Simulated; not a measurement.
# Na: a trial structure relaxed, part 4 of 4

Aim: relax Na from this start, alpha-boron type (R-3m, No. 166), and see where it ends.

DFT PBE, scalar-relativistic, plane waves, PAW. Earlier steps stand in the parts before.

## 5. Second relaxation

The input, input.yaml:

```yaml
crystal:
  lattice:
    - [4.7728125919, 2.7555846347, 6.4214755724]
    - [-4.7728125919, 2.7555846347, 6.4214755724]
    - [0.0, -5.5111692694, 6.4214755724]
  atoms:
    - { symbol: Na, position: [0.1267428488, 0.4882843752, 0.1267428488] }
    - { symbol: Na, position: [0.1267428488, 0.1267428488, 0.4882843752] }
    - { symbol: Na, position: [0.4882843752, 0.1267428488, 0.1267428488] }
    - { symbol: Na, position: [0.8732571512, 0.5117156248, 0.8732571512] }
    - { symbol: Na, position: [0.5117156248, 0.8732571512, 0.8732571512] }
    - { symbol: Na, position: [0.8732571512, 0.8732571512, 0.5117156248] }
    - { symbol: Na, position: [0.2965698671, 0.6847962757, 0.2965698671] }
    - { symbol: Na, position: [0.2965698671, 0.2965698671, 0.6847962757] }
    - { symbol: Na, position: [0.6847962757, 0.2965698671, 0.2965698671] }
    - { symbol: Na, position: [0.7034301329, 0.3152037243, 0.7034301329] }
    - { symbol: Na, position: [0.3152037243, 0.7034301329, 0.7034301329] }
    - { symbol: Na, position: [0.7034301329, 0.7034301329, 0.3152037243] }
basis:
  ecutwfc: 420
kpoints:
  mp_grid: { grid: [6, 6, 6] }
hamiltonian:
  xc: pbe
scf:
  occupations: { method: gaussian, width: 0.1 }
output:
  forces: true
  stress: true
  eigenvalues: true
relax:
  adjacent_minimum: "off"
  f_tol: 0.01
  max_steps: 80
  cell: { stress_tol: 0.05 }
```

The log of the run (excerpt; [...] marks lines left out):

```text
Warning: RAYON_NUM_THREADS=1 ignored (pool sized by the plan → 1); use --threads N
[...]
Pseudopotentials: kind: paw
Pseudopotential: Na, paw, valence charge 9, recommended cutoff 420 eV (normal), Na.paw
Functional definition: PBE
[...]
Crystal: 12 atoms, lattice volume = 506.727 Å³
Basis set: ecut = 420 eV, 9903 PW (Γ), exchange–correlation on 120×120×120 points (8 copies of the dense FFT grid, shifted against one another)
[...]
    - { symbol: Na, position: [0.8732571512, 0.8732571512, 0.5117156248] }
    - { symbol: Na, position: [0.2965698671, 0.6847962756999999, 0.2965698671] }
    - { symbol: Na, position: [0.2965698671, 0.2965698671, 0.6847962757] }
    - { symbol: Na, position: [0.6847962756999999, 0.2965698671, 0.2965698671] }
    - { symbol: Na, position: [0.7034301329, 0.3152037243, 0.7034301329] }
    - { symbol: Na, position: [0.3152037243, 0.7034301329, 0.7034301329] }
    - { symbol: Na, position: [0.7034301329, 0.7034301329, 0.3152037243] }
```

It took 82 s on 1 thread of an x86-64 CPU, shared host; peak memory 1.1 GiB.

Step by step:

| step | E - E(step 1) (eV/cell) | largest force component (eV/Å) | pressure (GPa) | volume (Å³) |
| --- | --- | --- | --- | --- |
| 1 | 0.0000 | 0.0059 | 0.02 | 506.73 |
| 2 | 0.0000 | 0.0059 | 0.02 | 506.73 |

Step 1 is the start. Step 2 repeats the geometry before it on a plane-wave basis chosen anew for that cell, so its energy need not be comparable with the rows above.

Lengths and angles in the start's conventional setting:

|  | before | after | change |
| --- | --- | --- | --- |
| a (Å) | 9.546 | 9.546 | 0.0 % |
| b (Å) | 9.546 | 9.546 | 0.0 % |
| c (Å) | 19.264 | 19.264 | 0.0 % |
| volume (Å³/atom) | 42.23 | 42.23 | 0.0 % |
| shortest distance (Å) | 3.446 | 3.446 | 0.0 % |
| space group (0.01 Å) | R-3m | R-3m | same |

The run keeps the 12 symmetry operations of the start, so it could not have lowered the symmetry.

## 6. Results

What follows sums up all 4 parts. Changes of volume or cell count from the first structure of part 1.

| quantity | value |
| --- | --- |
| cell (conventional) | a = 9.546 Å, b = 9.546 Å, c = 19.264 Å, α = 90.00°, β = 90.00°, γ = 120.00° |
| space group | R-3m (No. 166) |
| volume | 42.23 Å³/atom |
| gap on the mesh | none (metal) |

The space group stayed R-3m, and from the first guess the volume went from 39.31 to 42.23 Å³/atom.
